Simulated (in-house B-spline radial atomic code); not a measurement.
**Rh³¹⁺: excited configurations in jj coupling**

Aim: the energies of several excited configurations of Rh³¹⁺ above a reference configuration, each from its own self-consistent run.

The numbers are computed with in-house B-spline radial atomic code version 1 (Dirac-Hartree-Fock, average of configuration, Fermi nucleus, basis-set limit), except any that are marked as measured or tabulated.

**1. What is computed**

| Property | Result |
| --- | --- |
| element | rhodium (Z = 45) |
| charge | +31 |
| electrons | 14 |
| configuration | 1s2 2s2 2p6 3s2 3p-2 |
| Hamiltonian | Dirac-Coulomb |
| nucleus | Fermi, rms radius 4.495 fm |

In configurations, a minus sign after the shell means j = l − 1/2 and a plus sign j = l + 1/2; the count of electrons follows.

Input settings:

```ini
Z = 45
electrons = 14.0
configuration = 1s2 2s2 2p6 3s2 3p-2
hamiltonian = dirac
method = hf
spin_polarised = False
nucleus = fermi
rms_radius = 4.4945
mass_number = 103
atomic_mass = 102.905494081
speed_of_light = 137.035999084
```

This reference run was done before. Its total energy is -4052.119823 hartree, and its levels are (the highest eight at most):

| orbital | occupation | energy (eV) | <r> (bohr) |
| --- | --- | --- | --- |
| 1s1/2 | 2 | -25020.5 | 0.03260 |
| 2s1/2 | 2 | -5051.93 | 0.1390 |
| 2p1/2 | 2 | -4803.36 | 0.1181 |
| 2p3/2 | 4 | -4645.84 | 0.1230 |
| 3s1/2 | 2 | -1929.10 | 0.3436 |
| 3p1/2 | 2 | -1848.11 | 0.3290 |

**2. 1s2 2s2 2p-2 2p+3 3s2 3p-2 7d-1**

The settings differ from step 1 so:

```diff
@@ -2,3 +2,3 @@
 electrons = 14.0
-configuration = 1s2 2s2 2p6 3s2 3p-2
+configuration = 1s2 2s2 2p-2 2p+3 3s2 3p-2 7d-1
 hamiltonian = dirac
```

The program writes no log. Results of the run, from its result record (rounded, main fields):

```text
status: converged
scf [iteration, energy, orbital gradient]:
  - [1, -3863.83535034, 5.72]
  - [2, -3892.37002357, 0.253]
  - [3, -3892.42702547, 0.12]
  - [4, -3892.43993057, 0.057]
  - [5, -3892.44370515, 0.0029]
  - [6, -3892.44371393, 2.3e-05]
  - [7, -3892.44371393, 1.84e-07]
energy [hartree]: {"total": -3892.44371393, "kinetic": 4094.8576149, "nuclear": -8447.06499744, "coulomb": 534.564345057, "exact_exchange": -74.8006764482}
breit [hartree]: {"gaunt": 2.851866, "retardation": -0.2458, "frequency_dependence": -0.0156451}
qed [hartree]: {"self_energy": 2.307982, "uehling": -0.2795279, "wichmann_kroll": 0.004776713}
recoil [hartree]: 0.01640832
total_with_corrections [hartree]: -3887.80365454
orbitals [hartree, bohr; first row names the columns]:
  - ["name", "occ", "eps", "<r>"]
  - ["1s1/2", 2.0, -927.7775, 0.032579]
  - ["2s1/2", 2.0, -190.84782, 0.13807]
  - ["2p1/2", 2.0, -182.6646, 0.117]
  - ["2p3/2", 3.0, -176.85477, 0.12178]
  - ["3s1/2", 2.0, -73.56158, 0.33844]
  - ["3p1/2", 2.0, -70.78696, 0.32284]
  - ["7d3/2", 1.0, -10.838828, 2.1211]
sum_r [bohr^k]: {"-1": 187.7144, "1": 4.384324, "2": 5.693194}
energy_minus_base [hartree]: 159.676109
energy_minus_base_with_corrections [hartree]: 159.505475
```

Wall time 0.36 s (1 thread, shared host).

energy_minus_base is the energy less that of the reference run.

**3. 1s2 2s2 2p6 3s1 3p-2 6g+1**

The settings differ from step 2 so:

```diff
@@ -2,3 +2,3 @@
 electrons = 14.0
-configuration = 1s2 2s2 2p-2 2p+3 3s2 3p-2 7d-1
+configuration = 1s2 2s2 2p6 3s1 3p-2 6g+1
 hamiltonian = dirac
```

From the record:

```text
status: converged
scf [iteration, energy, orbital gradient]:
  - [1, -3966.79480576, 5.68]
  - [2, -3995.3945788, 0.387]
  - [3, -3995.48035652, 0.182]
  - [4, -3995.49931401, 0.086]
  - [5, -3995.50467435, 0.00495]
  - [6, -3995.50469389, 2.6e-05]
  - [7, -3995.50469389, 4.83e-07]
  - [8, -3995.50469389, 1.73e-08]
energy [hartree]: {"total": -3995.50469389, "kinetic": 4194.27393226, "nuclear": -8689.18400473, "coulomb": 580.618088817, "exact_exchange": -81.2127102355}
breit [hartree]: {"gaunt": 3.015992, "retardation": -0.2717215, "frequency_dependence": -0.02087092}
qed [hartree]: {"self_energy": 2.280402, "uehling": -0.275478, "wichmann_kroll": 0.004708587}
recoil [hartree]: 0.01637745
total_with_corrections [hartree]: -3990.75528473
orbitals [hartree, bohr; first row names the columns]:
  - ["name", "occ", "eps", "<r>"]
  - ["1s1/2", 2.0, -922.23849, 0.032603]
  - ["2s1/2", 2.0, -187.88069, 0.13903]
  - ["2p1/2", 2.0, -178.90888, 0.11798]
  - ["2p3/2", 4.0, -173.09909, 0.12284]
  - ["3s1/2", 1.0, -72.602307, 0.34117]
  - ["3p1/2", 2.0, -69.391476, 0.32655]
  - ["6g9/2", 1.0, -14.26158, 1.3686]
sum_r [bohr^k]: {"-1": 193.0948, "1": 3.433439, "2": 2.642743}
energy_minus_base [hartree]: 56.6151287
energy_minus_base_with_corrections [hartree]: 56.5538451
```

Run time: 0.4 s. Hardware: 1 thread, shared host.

**4. Configuration 1s2 2s2 2p6 3s1 3p+2 5s1**

The settings differ from step 3 so:

```diff
@@ -2,3 +2,3 @@
 electrons = 14.0
-configuration = 1s2 2s2 2p6 3s1 3p-2 6g+1
+configuration = 1s2 2s2 2p6 3s1 3p+2 5s1
 hamiltonian = dirac
```

From the record:

```text
status: converged
scf [iteration, energy, orbital gradient]:
  - [1, -3973.11260822, 5.98]
  - [2, -4001.69577326, 0.81]
  - [3, -4001.79747149, 0.29]
  - [4, -4001.82043513, 0.0897]
  - [5, -4001.82817492, 0.0552]
  - [6, -4001.82819625, 0.00275]
  - [7, -4001.82818586, 0.0075]
  - [8, -4001.82818777, 0.000338]
  - [9, -4001.82818784, 0.000258]
  - [10, -4001.82818784, 1.94e-05]
  - [11, -4001.82818784, 8.51e-07]
  - [12, -4001.82818784, 1.06e-07]
energy [hartree]: {"total": -4001.82818785, "kinetic": 4195.72168127, "nuclear": -8699.67888507, "coulomb": 581.68416687, "exact_exchange": -79.5551509172}
breit [hartree]: {"gaunt": 2.979724, "retardation": -0.2728286, "frequency_dependence": -0.02344638}
qed [hartree]: {"self_energy": 2.290888, "uehling": -0.2759187, "wichmann_kroll": 0.004715791}
recoil [hartree]: 0.01645514
total_with_corrections [hartree]: -3997.10859898
orbitals [hartree, bohr; first row names the columns]:
  - ["name", "occ", "eps", "<r>"]
  - ["1s1/2", 2.0, -922.04176, 0.032602]
  - ["2s1/2", 2.0, -187.66687, 0.13902]
  - ["2p1/2", 2.0, -178.37729, 0.11828]
  - ["2p3/2", 4.0, -173.01577, 0.12278]
  - ["3s1/2", 1.0, -71.593822, 0.34239]
  - ["3p3/2", 2.0, -67.942957, 0.33329]
  - ["5s1/2", 1.0, -23.984505, 1.0382]
sum_r [bohr^k]: {"-1": 193.328, "1": 3.11811, "2": 1.752878}
energy_minus_base [hartree]: 50.2916348
energy_minus_base_with_corrections [hartree]: 50.2005308
```

It took 0.46 s on 1 thread, shared host.

**5. 1s2 2s2 2p-1 2p+4 3s2 3p+2 6s1**

The settings differ from step 4 so:

```diff
@@ -2,3 +2,3 @@
 electrons = 14.0
-configuration = 1s2 2s2 2p6 3s1 3p+2 5s1
+configuration = 1s2 2s2 2p-1 2p+4 3s2 3p+2 6s1
 hamiltonian = dirac
```

From the record:

```text
status: converged
scf [iteration, energy, orbital gradient]:
  - [1, -3860.454794, 6.28]
  - [2, -3889.18181116, 0.351]
  - [3, -3889.27460062, 0.164]
  - [4, -3889.2950625, 0.0767]
  - [5, -3889.30081602, 0.00492]
  - [6, -3889.30083858, 1.94e-05]
  - [7, -3889.30083858, 6.45e-08]
energy [hartree]: {"total": -3889.30083858, "kinetic": 4074.62308668, "nuclear": -8423.22533142, "coulomb": 532.047905423, "exact_exchange": -72.7464992582}
breit [hartree]: {"gaunt": 2.72672, "retardation": -0.2462523, "frequency_dependence": -0.02325103}
qed [hartree]: {"self_energy": 2.327142, "uehling": -0.279439, "wichmann_kroll": 0.004774451}
recoil [hartree]: 0.01653312
total_with_corrections [hartree]: -3884.7746118
orbitals [hartree, bohr; first row names the columns]:
  - ["name", "occ", "eps", "<r>"]
  - ["1s1/2", 2.0, -928.18709, 0.032574]
  - ["2s1/2", 2.0, -190.86171, 0.138]
  - ["2p1/2", 1.0, -182.76287, 0.11714]
  - ["2p3/2", 4.0, -176.92466, 0.12166]
  - ["3s1/2", 2.0, -73.445225, 0.33826]
  - ["3p3/2", 2.0, -69.37769, 0.32918]
  - ["6s1/2", 1.0, -15.794477, 1.5215]
sum_r [bohr^k]: {"-1": 187.1846, "1": 3.801317, "2": 3.230911}
energy_minus_base [hartree]: 162.818984
energy_minus_base_with_corrections [hartree]: 162.534518
```

It took 0.31 s on 1 thread, shared host.

**6. 1s2 2s2 2p6 3s1 3p+3**

The settings differ from step 5 so:

```diff
@@ -2,3 +2,3 @@
 electrons = 14.0
-configuration = 1s2 2s2 2p-1 2p+4 3s2 3p+2 6s1
+configuration = 1s2 2s2 2p6 3s1 3p+3
 hamiltonian = dirac
```

From the record:

```text
status: converged
scf [iteration, energy, orbital gradient]:
  - [1, -4017.15366369, 6.04]
  - [2, -4045.03381491, 0.39]
  - [3, -4045.14460669, 0.181]
  - [4, -4045.16863463, 0.0845]
  - [5, -4045.17524818, 0.00592]
  - [6, -4045.17528071, 4.41e-05]
  - [7, -4045.17528071, 3.31e-07]
energy [hartree]: {"total": -4045.17528071, "kinetic": 4238.95255244, "nuclear": -8812.18331906, "coulomb": 610.333173842, "exact_exchange": -82.2776879464}
breit [hartree]: {"gaunt": 3.021222, "retardation": -0.2814205, "frequency_dependence": -0.02461446}
qed [hartree]: {"self_energy": 2.286533, "uehling": -0.2751531, "wichmann_kroll": 0.004702962}
recoil [hartree]: 0.01648796
total_with_corrections [hartree]: -4040.42752265
orbitals [hartree, bohr; first row names the columns]:
  - ["name", "occ", "eps", "<r>"]
  - ["1s1/2", 2.0, -919.53795, 0.032606]
  - ["2s1/2", 2.0, -185.58637, 0.13922]
  - ["2p1/2", 2.0, -176.20659, 0.11846]
  - ["2p3/2", 4.0, -170.9332, 0.12294]
  - ["3s1/2", 1.0, -71.205348, 0.34323]
  - ["3p3/2", 3.0, -66.506607, 0.33583]
sum_r [bohr^k]: {"-1": 195.8281, "1": 2.423054, "2": 0.6797933}
energy_minus_base [hartree]: 6.9445419
energy_minus_base_with_corrections [hartree]: 6.88160718
```

It took 0.25 s on 1 thread, shared host.

**7. 1s2 2s2 2p6 3s2 3p+2**

The settings differ from step 6 so:

```diff
@@ -2,3 +2,3 @@
 electrons = 14.0
-configuration = 1s2 2s2 2p6 3s1 3p+3
+configuration = 1s2 2s2 2p6 3s2 3p+2
 hamiltonian = dirac
```

From the record:

```text
status: converged
scf [iteration, energy, orbital gradient]:
  - [1, -4021.37871516, 5.94]
  - [2, -4049.47984364, 0.399]
  - [3, -4049.586229, 0.186]
  - [4, -4049.60944269, 0.0868]
  - [5, -4049.61588308, 0.00558]
  - [6, -4049.61591246, 4.53e-05]
  - [7, -4049.61591246, 3.53e-07]
energy [hartree]: {"total": -4049.61591246, "kinetic": 4246.58233959, "nuclear": -8822.85876951, "coulomb": 609.987416713, "exact_exchange": -83.3268992524}
breit [hartree]: {"gaunt": 3.012915, "retardation": -0.2761283, "frequency_dependence": -0.02321447}
qed [hartree]: {"self_energy": 2.314499, "uehling": -0.2785281, "wichmann_kroll": 0.004759997}
recoil [hartree]: 0.01668743
total_with_corrections [hartree]: -4044.84492196
orbitals [hartree, bohr; first row names the columns]:
  - ["name", "occ", "eps", "<r>"]
  - ["1s1/2", 2.0, -919.70429, 0.032603]
  - ["2s1/2", 2.0, -185.7661, 0.13899]
  - ["2p1/2", 2.0, -176.34161, 0.11842]
  - ["2p3/2", 4.0, -170.99237, 0.12293]
  - ["3s1/2", 2.0, -70.944658, 0.34356]
  - ["3p3/2", 2.0, -66.736298, 0.33558]
sum_r [bohr^k]: {"-1": 196.0653, "1": 2.430033, "2": 0.6836273}
energy_minus_base [hartree]: 2.50391016
energy_minus_base_with_corrections [hartree]: 2.46420786
```

It took 0.23 s on 1 thread, shared host.

**8. Configuration 1s2 2s2 2p6 3s2 3p-1 3p+1**

The settings differ from step 7 so:

```diff
@@ -2,3 +2,3 @@
 electrons = 14.0
-configuration = 1s2 2s2 2p6 3s2 3p+2
+configuration = 1s2 2s2 2p6 3s2 3p-1 3p+1
 hamiltonian = dirac
```

From the record:

```text
status: converged
scf [iteration, energy, orbital gradient]:
  - [1, -4022.77750649, 6.01]
  - [2, -4050.78503809, 0.436]
  - [3, -4050.92157653, 0.201]
  - [4, -4050.95081154, 0.0928]
  - [5, -4050.95870332, 0.00701]
  - [6, -4050.95875016, 2.35e-05]
  - [7, -4050.95875016, 3.19e-07]
energy [hartree]: {"total": -4050.95875016, "kinetic": 4250.69888602, "nuclear": -8829.04132757, "coulomb": 609.87781775, "exact_exchange": -82.4941263552}
breit [hartree]: {"gaunt": 3.032353, "retardation": -0.2760686, "frequency_dependence": -0.02192857}
qed [hartree]: {"self_energy": 2.312004, "uehling": -0.2786044, "wichmann_kroll": 0.004761416}
recoil [hartree]: 0.01667033
total_with_corrections [hartree]: -4046.16956265
orbitals [hartree, bohr; first row names the columns]:
  - ["name", "occ", "eps", "<r>"]
  - ["1s1/2", 2.0, -919.59354, 0.032604]
  - ["2s1/2", 2.0, -185.70893, 0.13901]
  - ["2p1/2", 2.0, -176.42923, 0.11836]
  - ["2p3/2", 4.0, -170.8602, 0.12298]
  - ["3s1/2", 2.0, -70.918207, 0.3436]
  - ["3p1/2", 1.0, -68.080122, 0.32864]
  - ["3p3/2", 1.0, -66.75431, 0.33561]
sum_r [bohr^k]: {"-1": 196.2027, "1": 2.423308, "2": 0.6786152}
energy_minus_base [hartree]: 1.16107246
energy_minus_base_with_corrections [hartree]: 1.13956717
```

It took 0.25 s on 1 thread, shared host.

**9. The excitation energies**

| net move | configuration | energy above the reference (eV) | with Breit, QED, recoil (eV) | largest <r> (bohr) |
| --- | --- | --- | --- | --- |
| 3p1/2 → 3p3/2 | 1s2 2s2 2p6 3s2 3p-1 3p+1 | 31.594 | 31.009 | 0.344 |
| 2×3p1/2 → 2×3p3/2 | 1s2 2s2 2p6 3s2 3p+2 | 68.135 | 67.055 | 0.344 |
| 2×3p1/2, 3s → 3×3p3/2 | 1s2 2s2 2p6 3s1 3p+3 | 188.97 | 187.26 | 0.343 |
| 2×3p1/2, 3s → 2×3p3/2, 5s | 1s2 2s2 2p6 3s1 3p+2 5s1 | 1368.51 | 1366.03 | 1.04 |
| 3s → 6g9/2 | 1s2 2s2 2p6 3s1 3p-2 6g+1 | 1540.58 | 1538.91 | 1.37 |
| 2p3/2 → 7d3/2 | 1s2 2s2 2p-2 2p+3 3s2 3p-2 7d-1 | 4345.01 | 4340.37 | 2.12 |
| 2p1/2, 2×3p1/2 → 2×3p3/2, 6s | 1s2 2s2 2p-1 2p+4 3s2 3p+2 6s1 | 4430.53 | 4422.79 | 1.52 |

The energies run from 31.594 eV (3p1/2 → 3p3/2) to 4430.53 eV (2p1/2, 2×3p1/2 → 2×3p3/2, 6s). 2 of them lie more than 2 % above the ionisation threshold that Koopmans' theorem gives (1848.11 eV), where such states can decay by emitting an electron. Two partly filled shells share a symmetry and can mix in the average, which may lower the energy, for: 2×3p1/2, 3s → 2×3p3/2, 5s. These are averages over configurations, without correlation, not spectroscopic levels.
